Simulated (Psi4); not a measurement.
# SiCNCl2 (SMILES N#C[Si](Cl)Cl) at UHSE06/def2-SVP

What is the vertical doublet–quartet gap of SiCNCl2 at UHSE06/def2-SVP? 

The results are computed with Psi4 1.11.

2 further runs of the same task are left out: 2 that didn't finish. Runs told in other sessions of the task aren't counted.

## (1) The system as given

SiCNCl2 has 5 atoms, charge 0, and is taken as a doublet. As SMILES, `N#C[Si](Cl)Cl`. The shape is that of a PBE0-D4/def2-TZVP optimisation.

Bond lengths: N1–C2 1.153 Å, C2–Si3 1.837 Å, Si3–Cl4 2.030 Å, Si3–Cl5 2.030 Å. Angles: N1–C2–Si3 173.8°, C2–Si3–Cl4 108.0°, C2–Si3–Cl5 108.0°, Cl4–Si3–Cl5 112.0°.

## (2) Energy and gradient at UHSE06/def2-SVP

The input, input.json:

```json
{
  "schema_name": "qcschema_input",
  "schema_version": 1,
  "molecule": {
    "schema_name": "qcschema_molecule",
    "schema_version": 2,
    "symbols": ["N", "C", "Si", "Cl", "Cl"],
    "geometry": [2.27069491, -2.49689513, 2.82230597, 1.28463582, -1.34359527, 1.25780171, -0.03741658, 0.34411913, -1.47360843, -3.69044615, -0.75078819, -1.8857577, 0.26664036, 4.10788665, -0.79897621],
    "molecular_charge": 0,
    "molecular_multiplicity": 2,
    "fix_symmetry": "c1",
    "fix_com": true,
    "fix_orientation": true
  },
  "driver": "gradient",
  "model": {
    "method": "hse06",
    "basis": "def2-SVP"
  },
  "keywords": {
    "reference": "uks",
    "puream": true,
    "e_convergence": 1e-09,
    "d_convergence": 1e-08,
    "scf_type": "pk",
    "dft_radial_points": 99,
    "dft_spherical_points": 590,
    "maxiter": 100,
    "scf_properties": ["MULLIKEN_CHARGES", "MAYER_INDICES", "QUADRUPOLE"]
  }
}
```

Run with:

```console
$ psi4 --qcschema input.json -n 1 --memory 2200MB
```

stdout, shortened:

```text
[...]
  Running in c1 symmetry.
[...]
  Nuclear repulsion =  295.386725426403871
[...]
  Multiplicity = 2
[...]
  Nalpha       = 31
  Nbeta        = 30
[...]
    Number of basis functions: 82
[...]
   @UKS iter   1: -1301.67468175468161   -1.33329e-01   6.67775e-03 DIIS/ADIIS
[...]
   @UKS iter  16: -1301.86534465317436   -5.45697e-12   7.30206e-09 DIIS
[...]
   @S^2 Observed:                7.523937476E-01
[...]
    Orbital Energies [Eh]
    ---------------------
    Alpha Occupied:
       1A   -101.705921     2A   -101.705859     3A    -66.351191
       4A    -14.409646     5A    -10.267324     6A     -9.552077
       7A     -9.552049     8A     -7.289503     9A     -7.289499
      10A     -7.283114    11A     -7.283108    12A     -7.282369
      13A     -7.282367    14A     -5.430740    15A     -3.769294
      16A     -3.767662    17A     -3.766204    18A     -0.932096
      19A     -0.889129    20A     -0.863966    21A     -0.614876
      22A     -0.486811    23A     -0.449926    24A     -0.409190
      25A     -0.390096    26A     -0.380176    27A     -0.377151
      28A     -0.360589    29A     -0.360504    30A     -0.349864
      31A     -0.257394
[...]
  @UKS Final Energy: -1301.86534465317436
   => Energetics <=
    Nuclear Repulsion Energy =            295.3867254264038706
    One-Electron Energy =               -2383.8550932460284457
    Two-Electron Energy =                 854.9879026830973316
    DFT Exchange-Correlation Energy =     -68.3848795166467198
    Empirical Dispersion Energy =           0.0000000000000000
    VV10 Nonlocal Energy =                  0.0000000000000000
    Total Energy =                      -1301.8653446531743612
  UHF NO Occupations:
  HONO-2 :   29  A 1.9998366
  HONO-1 :   30  A 1.9991652
[...]
 Multipole Moments:
 ------------------------------------------------------------------------------------
     Multipole            Electronic (a.u.)      Nuclear  (a.u.)        Total (a.u.)
 ------------------------------------------------------------------------------------
 L = 1.  Multiply by 2.5417464519 to convert [e a0] to [Debye]
 Dipole X            :         34.8558863          -35.1258513           -0.2699650
 Dipole Y            :        -35.9423390           36.3485041            0.4061651
 Dipole Z            :         38.1353112          -38.9680424           -0.8327313
 Magnitude           :                                                    0.9650350
 L = 2.  Multiply by 1.3450342976 to convert [e a0^2] to [Debye ang]
 Quadrupole XX       :       -315.4939936          278.7520505          -36.7419431
 Quadrupole XY       :        -14.0993557           15.4989662            1.3996105
[...]
  Mulliken Charges: (a.u.)
   Center  Symbol    Alpha    Beta     Spin     Total
       1     N     3.54838  3.47850  0.06988 -0.02687
       2     C     3.10861  3.11972 -0.01111 -0.22833
       3    SI     7.08255  6.31273  0.76982  0.60472
       4    CL     8.63023  8.54452  0.08571 -0.17476
       5    CL     8.63024  8.54453  0.08571 -0.17477
   Total alpha = 31.00000, Total beta = 30.00000, Total charge = -0.00000
  Mayer Bond Indices:
  Total Bond Index:
[...]
  -Total Gradient:
     Atom            X                  Y                   Z
    ------   -----------------  -----------------  -----------------
       1       -0.008671919256     0.010234011504    -0.014177974721
       2        0.006903891835    -0.008035450190     0.010793200541
       3       -0.005587012804     0.003647949726     0.004000338144
       4        0.007974068566     0.002362523872     0.000876152181
       5       -0.000632152654    -0.008199482291    -0.001486475398
[...]
```

The result, in JSON:

```text
{
 "driver": "gradient",
 "model": {
  "method": "hse06",
  "basis": "def2-SVP"
 },
 "success": true,
 "return_result": [-0.008671919255883342, 0.010234011503576446, -0.014177974720717468, 0.00690389183519774, -0.008035450189850302, 0.01079320054056343, -0.00558701280369657, 0.003647949726250252, 0.004000338144045337, 0.00797406856649141, 0.0023625238717766006, 0.0008761521805564082, -0.0006321526543404121, -0.008199482290901589, -0.0014864753976433047],
 "properties": {
  "calcinfo_nbasis": 82,
  "calcinfo_nmo": 82,
  "calcinfo_nalpha": 31,
  "calcinfo_nbeta": 30,
  "calcinfo_natom": 5,
  "nuclear_repulsion_energy": 295.38672542640387,
  "return_energy": -1301.8653446531744,
  "return_gradient": [-0.008671919255883342, 0.010234011503576446, -0.014177974720717468, 0.00690389183519774, -0.008035450189850302, 0.01079320054056343, -0.00558701280369657, 0.003647949726250252, 0.004000338144045337, 0.00797406856649141, 0.0023625238717766006, 0.0008761521805564082, -0.0006321526543404121, -0.008199482290901589, -0.0014864753976433047],
  "scf_one_electron_energy": -2383.8550932460284,
  "scf_two_electron_energy": 854.9879026830973,
  "scf_xc_energy": -68.38487951664672,
  "scf_dipole_moment": [-0.269964986016376, 0.406165141362699, -0.8327312542981318],
  "scf_total_energy": -1301.8653446531744,
  "scf_total_gradient": [-0.008671919255883342, 0.010234011503576446, -0.014177974720717468, 0.00690389183519774, -0.008035450189850302, 0.01079320054056343, -0.00558701280369657, 0.003647949726250252, 0.004000338144045337, 0.00797406856649141, 0.0023625238717766006, 0.0008761521805564082, -0.0006321526543404121, -0.008199482290901589, -0.0014864753976433047],
  "scf_iterations": 16
 }
}
```

Run time: 50 s. Hardware: 1 thread of Intel Xeon Platinum 8375C at 2.90GHz (Ice Lake), shared host; peak memory 0.81 GiB.

## (3) The quartet

The input, run.py:

```python
import numpy as np
from ase.calculators.psi4 import Psi4
from ase import Atoms

atoms = Atoms(['N', 'C', 'Si', 'Cl', 'Cl'], positions=[
    [1.201600, -1.321300, 1.493500],
    [0.679800, -0.711000, 0.665600],
    [-0.019800, 0.182100, -0.779800],
    [-1.952900, -0.397300, -0.997900],
    [0.141100, 2.173800, -0.422800],
])
calc = Psi4(atoms=atoms, method='hse06', basis='def2-SVP', memory='2200MB', num_threads=1, charge=0, multiplicity=4, label='psi4-calc', reference='uks')
calc.psi4.set_options({'puream': True, 'e_convergence': 1e-09, 'd_convergence': 1e-08, 'scf_type': 'pk', 'dft_radial_points': 99, 'dft_spherical_points': 590, 'maxiter': 100})
atoms.calc = calc

forces = atoms.get_forces()
print(f'energy: {atoms.get_potential_energy():.6f} eV')
print('forces / eV A^-1')
print(np.round(forces, 5))
```

Run with:

```console
$ python run.py
```

psi4-calc.dat, shortened:

```text
[...]
  Running in c1 symmetry.
[...]
  Nuclear repulsion =  295.386725315522369
[...]
  Multiplicity = 4
[...]
  Nalpha       = 32
  Nbeta        = 29
[...]
    Number of basis functions: 82
[...]
   @UKS iter   1: -1301.07106965249454    4.70283e-01   1.02543e-02 DIIS/ADIIS
[...]
   @UKS iter  17: -1301.65041757883318   -9.09495e-13   6.55577e-09 DIIS
[...]
   @S^2 Observed:                3.756573380E+00
[...]
  @UKS Final Energy: -1301.65041757883318
   => Energetics <=
    Nuclear Repulsion Energy =            295.3867253155223693
    One-Electron Energy =               -2383.7981561592214348
    Two-Electron Energy =                 855.1813391106786639
    DFT Exchange-Correlation Energy =     -68.4203258458126555
    Empirical Dispersion Energy =           0.0000000000000000
    VV10 Nonlocal Energy =                  0.0000000000000000
    Total Energy =                      -1301.6504175788331850
  UHF NO Occupations:
  HONO-2 :   30  A 1.0000000
  HONO-1 :   31  A 1.0000000
[...]
 Multipole Moments:
 ------------------------------------------------------------------------------------
     Multipole            Electronic (a.u.)      Nuclear  (a.u.)        Total (a.u.)
 ------------------------------------------------------------------------------------
 L = 1.  Multiply by 2.5417464519 to convert [e a0] to [Debye]
 Dipole X            :         -1.1619893            1.0854580           -0.0765313
 Dipole Y            :          1.1965657           -1.0308961            0.1656696
 Dipole Z            :         -1.1181790            0.6563652           -0.4618138
 Magnitude           :                                                    0.4965637
[...]
  -Total Gradient:
     Atom            X                  Y                   Z
    ------   -----------------  -----------------  -----------------
       1       -0.128626973666     0.151187834152    -0.207400116718
       2        0.130673798140    -0.155924488524     0.221100492071
       3       -0.024253735465     0.023657710698    -0.017474015097
       4        0.018111376075    -0.000850328188     0.003818092919
       5        0.004083977659    -0.018063333748    -0.000034958438
[...]
```

On the terminal:

```text
energy: -35419.711982 eV
forces / eV A^-1
[[ 6.614260e+00 -7.774390e+00  1.066494e+01]
 [-6.719520e+00  8.017960e+00 -1.136944e+01]
 [ 1.247180e+00 -1.216530e+00  8.985500e-01]
 [-9.313200e-01  4.373000e-02 -1.963300e-01]
 [-2.100100e-01  9.288500e-01  1.800000e-03]]
```

Wall time 51 s (1 thread of Intel Xeon Platinum 8375C at 2.90GHz (Ice Lake), shared host); peak memory 0.82 GiB.

## (4) What came out

At UHSE06/def2-SVP:

| quantity | value |
| --- | --- |
| doublet: total energy | -1301.86534 Eh |
| doublet: dipole moment | 2.45 D |
| doublet: HOMO energy (highest over α and β) | -7.00 eV |
| doublet: LUMO energy (lowest over α and β) | -4.18 eV |
| doublet: ⟨S²⟩ | 0.752 |
| doublet: largest force on an atom | 1.004 eV/Å |
| quartet: total energy | -1301.65042 Eh |
| quartet: dipole moment | 1.26 D |
| quartet: HOMO energy (highest over α and β) | -4.22 eV |
| quartet: ⟨S²⟩ | 3.757 |
| quartet: largest force on an atom | 15.450 eV/Å |
| vertical energy of the quartet above the doublet | 5.848 eV |

**Reading.** At this shape the quartet lies 5.85 eV (135 kcal/mol) above the doublet. The largest force (doublet) is 1.00 eV/Å: the shape isn't a stationary point for this species at this level. Mulliken charges (doublet) run from -0.23 on C2 to +0.60 on Si3; they depend strongly on the basis.
